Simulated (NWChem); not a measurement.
# Si2H4ClO2F (SMILES O[SiH](F)O[SiH2]Cl): levels of theory compared

We compute a comparison of 3 runs (HF/STO-3G, HF/3-21G, B3LYP/6-31G*) of Si2H4ClO2F. 

Program for the calculation: NWChem 7.3.0.

### 1 Starting point

The species is Si2H4ClO2F (10 atoms), meant as a singlet with charge 0. SMILES: `O[SiH](F)O[SiH2]Cl`. The shape is that of a PBE0-D4/def2-TZVP optimisation. This is one conformer, not always the lowest.

Bond lengths: O1–Si2 1.618 Å, Si2–F3 1.591 Å, Si2–O4 1.624 Å, O4–Si5 1.625 Å, Si5–Cl6 2.049 Å, O1–H7 0.958 Å, Si2–H8 1.465 Å, Si5–H9 1.476 Å, Si5–H10 1.477 Å. Some angles: O1–Si2–F3 110.7°, O1–Si2–O4 110.6°, F3–Si2–O4 106.8°, Si2–O4–Si5 147.9°, O4–Si5–Cl6 110.0°, O1–Si2–H8 107.7°, F3–Si2–H8 109.0°, O4–Si2–H8 112.2°, Si2–O1–H7 120.2°, O4–Si5–H9 108.4°.

### 2 Energy and forces at HF/STO-3G (run 1)

File clfh4o2si2.nw:

```
START clfh4o2si2
memory 2200 mb

GEOMETRY units au noautosym nocenter noautoz
   O     -3.49750511     3.23955750     1.11115896
   Si    -0.60943668     2.24121518     0.99512978
   F      1.00816889     3.89567041    -0.92332018
   O     -0.50965914    -0.65195551    -0.02551130
   Si     1.20148787    -3.01014474    -0.99720848
   Cl     4.54592517    -3.11370174     0.95072121
   H     -4.56576729     3.10500900    -0.34449707
   H      0.47035283     2.49198184     3.53227607
   H     -0.18009090    -5.37570391    -0.47337639
   H      1.80620023    -2.70759959    -3.70575293
END

BASIS spherical bse
   * library STO-3G
END

SCF
   thresh 1e-08
   maxiter 80
   noprint "final vectors analysis"
END

TASK scf gradient
```

Started as:

```console
nwchem clfh4o2si2.nw > clfh4o2si2.out
```

What it wrote:

```text
[...]
  functions       =    46
[...]
  wavefunction    = RHF
[...]
         Total SCF energy =  -1273.990593575959
      One-electron energy =  -2700.866124990054
      Two-electron energy =    962.034552028268
 Nuclear repulsion energy =    464.840979385827
        Time for solution =      2.5s
[...]
                         RHF ENERGY GRADIENTS
    atom               coordinates                        gradient
                 x          y          z           x          y          z
   1 O      -3.497505   3.239558   1.111159    0.004862  -0.010835  -0.031077
   2 Si     -0.609437   2.241215   0.995130   -0.025664   0.018671  -0.017367
   3 F       1.008169   3.895670  -0.923320   -0.002291  -0.004426   0.006844
   4 O      -0.509659  -0.651956  -0.025511   -0.001117   0.002813   0.000912
   5 Si      1.201488  -3.010145  -0.997208    0.039160  -0.000131   0.026135
   6 Cl      4.545925  -3.113702   0.950721   -0.019783   0.001113  -0.010901
   7 H      -4.565767   3.105009  -0.344497    0.004618   0.006645   0.024648
   8 H       0.470353   2.491982   3.532276    0.011699   0.002731   0.021177
   9 H      -0.180091  -5.375704  -0.473376   -0.015648  -0.021935   0.006207
  10 H       1.806200  -2.707600  -3.705753    0.004164   0.005354  -0.026578
[...]
```

Wall time 3.9 s (1 thread of AMD EPYC 9R45 (Zen 5), shared host); peak memory 0.098 GiB.

### 3 Energy and gradient at HF/3-21G (run 2)

File clfh4o2si2.nw:

```
start clfh4o2si2
memory stack 880 mb heap 220 mb global 1100 mb

geometry units angstroms noautosym nocenter noautoz
O     -1.850800     1.714300     0.588000
Si    -0.322500     1.186000     0.526600
F      0.533500     2.061500    -0.488600
O     -0.269700    -0.345000    -0.013500
Si     0.635800    -1.592900    -0.527700
Cl     2.405600    -1.647700     0.503100
H     -2.416100     1.643100    -0.182300
H      0.248900     1.318700     1.869200
H     -0.095300    -2.844700    -0.250500
H      0.955800    -1.432800    -1.961000
end

basis spherical bse
* library 3-21G
end

scf
thresh 1e-08
maxiter 80
noprint "final vectors analysis"
end

task scf gradient
```

Started as:

```console
nwchem clfh4o2si2.nw > clfh4o2si2.out
```

What it wrote:

```text
[...]
  functions       =    74
[...]
  wavefunction    = RHF
[...]
         Total SCF energy =  -1282.478629952561
      One-electron energy =  -2704.072577016057
      Two-electron energy =    956.752934034734
 Nuclear repulsion energy =    464.841013028762
        Time for solution =      3.1s
[...]
                         RHF ENERGY GRADIENTS
    atom               coordinates                        gradient
                 x          y          z           x          y          z
   1 O      -3.497505   3.239557   1.111159    0.015070  -0.004623   0.009769
   2 Si     -0.609437   2.241215   0.995130   -0.008029   0.003449  -0.041144
   3 F       1.008169   3.895670  -0.923320   -0.010903  -0.010743   0.018474
   4 O      -0.509659  -0.651955  -0.025511   -0.005791  -0.007061   0.000663
   5 Si      1.201488  -3.010145  -0.997208    0.042425   0.020029   0.033792
   6 Cl      4.545925  -3.113702   0.950721   -0.040272   0.001127  -0.023004
   7 H      -4.565767   3.105009  -0.344497    0.012008  -0.003591  -0.000859
   8 H       0.470353   2.491982   3.532276    0.001011   0.001938   0.004808
   9 H      -0.180091  -5.375704  -0.473376   -0.003802  -0.001171   0.000462
  10 H       1.806200  -2.707599  -3.705753   -0.001717   0.000647  -0.002962
[...]
```

Run time: 4.8 s. Hardware: 1 thread of AMD EPYC 9R45 (Zen 5), shared host; peak memory 0.1 GiB.

### 4 Energy and gradient at B3LYP/6-31G(d) (Cartesian functions) (run 3)

File clfh4o2si2.nw:

```
start clfh4o2si2
title "ClFH4O2Si2 B3LYP"
memory total 2200 mb

geometry units angstrom noautosym nocenter noautoz
  O     -1.850800     1.714300     0.588000
  Si    -0.322500     1.186000     0.526600
  F      0.533500     2.061500    -0.488600
  O     -0.269700    -0.345000    -0.013500
  Si     0.635800    -1.592900    -0.527700
  Cl     2.405600    -1.647700     0.503100
  H     -2.416100     1.643100    -0.182300
  H      0.248900     1.318700     1.869200
  H     -0.095300    -2.844700    -0.250500
  H      0.955800    -1.432800    -1.961000
end

basis "ao basis"
  * library 6-31G*
end

dft
  xc b3lyp
  grid fine
  convergence energy 1e-08
  iterations 100
  mulliken
end

task dft gradient
```

Started as:

```console
nwchem clfh4o2si2.nw > clfh4o2si2.out
```

What it wrote:

```text
[...]
          Wavefunction type:  closed shell.
          No. of atoms     :    10
          No. of electrons :    74
[...]
          Charge           :     0
          Spin multiplicity:     1
[...]
          AO basis - number of functions:   110
[...]
              XC Information
              --------------
                         B3LYP Method XC Potential
                     Hartree-Fock (Exact) Exchange  0.200
                        Slater Exchange Functional  0.800 local
                    Becke 1988 Exchange Functional  0.720 non-local
              Lee-Yang-Parr Correlation Functional  0.810
                  VWN I RPA Correlation Functional  0.190 local
[...]
 d= 0,ls=0.0,diis     1  -1291.9967245118 -1.76D+03  1.52D-02  1.37D+00     2.8
[...]
 d= 0,ls=0.0,diis    10  -1292.1221770952 -5.90D-09  3.84D-07  1.89D-09    21.7
         Total DFT energy =    -1292.122177095227
      One electron energy =    -2713.546922301070
           Coulomb energy =     1056.130075224744
    Exchange-Corr. energy =      -99.546343047662
 Nuclear repulsion energy =      464.841013028762
[...]
  wavefunction    = closed shell
[...]
```

Run time: 29 s. Hardware: 1 thread of AMD EPYC 9R45 (Zen 5), shared host; peak memory 0.13 GiB.

### 5 The series

```
run                               level  Cartesian functions  iteration cap   energy (Eh)  dipole moment (D)  largest force (eV/Å)  wall time
  1                           HF/STO-3G                   no             80  -1273.990594               3.13                 2.421      3.9 s
  2                            HF/3-21G                   no             80  -1282.478630               3.42                 2.973      4.8 s
  3  B3LYP/6-31G* (Cartesian functions)                  yes            100  -1292.122177               2.54                 0.643       29 s
```

### 6 Outcome

| quantity | value |
| --- | --- |
| run 3: total energy | -1292.12218 Eh |
| run 3: dipole moment | 2.54 D |
| run 3: HOMO energy | -8.67 eV |
| run 3: LUMO energy | 0.31 eV |
| run 3: HOMO–LUMO gap | 8.97 eV |
| run 3: largest force on an atom | 0.643 eV/Å |

What this shows: The dipole moment (its size) runs from 2.54 D (B3LYP/6-31G*) to 3.42 D (HF/3-21G). The two ends differ in method and basis. In run 1 the basis is minimal, so the values are rough. All runs together took 38 s, the longest 29 s.
